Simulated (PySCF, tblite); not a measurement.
**C₆H₈ClNS: geometry, infrared bands and NMR shifts**

Aim: predict the infrared bands and NMR shifts of C₆H₈ClNS (`CN(C)c1cscc1Cl`).

Computed with tblite 0.8.0 and PySCF 2.14.0, with density-fitted response routines of our own, on a single molecule in the gas phase. Atoms count from 0, in the outputs and in this text.

**1. Starting geometry**

17 atoms, charge 0, multiplicity 1; geometry from: force field or distance geometry start.

Bonds of the start (Å): C0–N1 1.45, N1–C2 1.42, N1–C3 1.46, C3–C4 1.38, C4–S5 1.77, S5–C6 1.84, C6–C7 1.35, C7–Cl8 1.79, C7–C3 1.34, C0–H9 1.10, C0–H10 1.13, C0–H11 1.13, C2–H12 1.12, C2–H13 1.14, C2–H14 1.10, C4–H15 1.06, C6–H16 1.08.

**2. Relaxing the molecule with GFN2-xTB**

Job settings and geometry (Å):

```
{"job": {"kind": "relax", "xc": "GFN2-xTB", "basis": "xTB"}, "charge": 0, "multiplicity": 1}
C     -1.594400    -0.365700     1.198000
N     -0.796100    -0.040000     0.027800
C     -1.453000     0.238900    -1.195100
C      0.653200    -0.023600     0.170800
C      1.215200    -0.315600     1.399200
S      2.974000    -0.214800     1.227700
C      2.833500     0.227000    -0.553600
C      1.509300     0.254000    -0.828100
Cl     0.953000     0.638500    -2.484400
H     -1.116300    -1.052600     1.915600
H     -2.549000    -0.834000     0.816800
H     -1.959300     0.581300     1.704400
H     -1.310400     1.285500    -1.553500
H     -2.570700     0.230900    -0.964800
H     -1.267900    -0.458600    -2.021500
H      0.818200    -0.562500     2.354500
H      3.653700     0.423300    -1.223800
```

Started as:

```sh
$ OMP_NUM_THREADS=1 python probes_run.py task.json out
```

This one command runs all jobs of the session in turn.

**Question.** This job is followed by: GFN2-xTB harmonic vibrations, gas phase; GIAO PBE0/pcSseg-1 NMR shielding, non-relativistic, gas phase. What will the session give for the following? strongest single infrared mode (GFN2-xTB); zero-point energy (GFN2-xTB); 13C shifts against TMS (PBE0/pcSseg-1, means over atoms taken as alike); 1H shifts against TMS (PBE0/pcSseg-1, means over atoms taken as alike); 15N shifts against NH3 (PBE0/pcSseg-1); 33S shifts against CS2 (PBE0/pcSseg-1); 35Cl shifts against HCl (PBE0/pcSseg-1).

As calculated:

| quantity | value |
| --- | --- |
| strongest single infrared mode (GFN2-xTB) | 2885 cm⁻¹, 127 km/mol |
| zero-point energy (GFN2-xTB) | 79.6 kcal/mol |
| 13C shifts against TMS (PBE0/pcSseg-1, means over atoms taken as alike) | 152.4, 130.5, 129.7, 109.6, 43.3 ppm |
| 1H shifts against TMS (PBE0/pcSseg-1, means over atoms taken as alike) | 6.99, 5.88, 2.88 ppm |
| 15N shifts against NH3 (PBE0/pcSseg-1) | 64.3 ppm |
| 33S shifts against CS2 (PBE0/pcSseg-1) | 171 ppm |
| 35Cl shifts against HCl (PBE0/pcSseg-1) | 188 ppm |

In words: Over 125 steps the energy fell by 1.006 eV; of the bonded pairs, S5–C6 changed most, 1.841 to 1.713 Å. All 45 modes are real, so the xTB geometry is a minimum. Unscaled tight-binding wavenumbers are off by several per cent, some by more. Its intensities can rank the bands wrongly. At PBE0/pcSseg-1: The largest span, 446 ppm, is at Cl8, where the paramagnetic term is -385 ppm. NICS(1)zz of -23 ppm above the planar ring from C3 marks a diatropic (aromatic) ring current.

Wall time with 17 atoms in the input: PBE0/pcSseg-1 NMR shielding in PySCF, 69 s, on one thread of Intel Xeon Platinum 8259CL. The hosts were shared with other jobs.
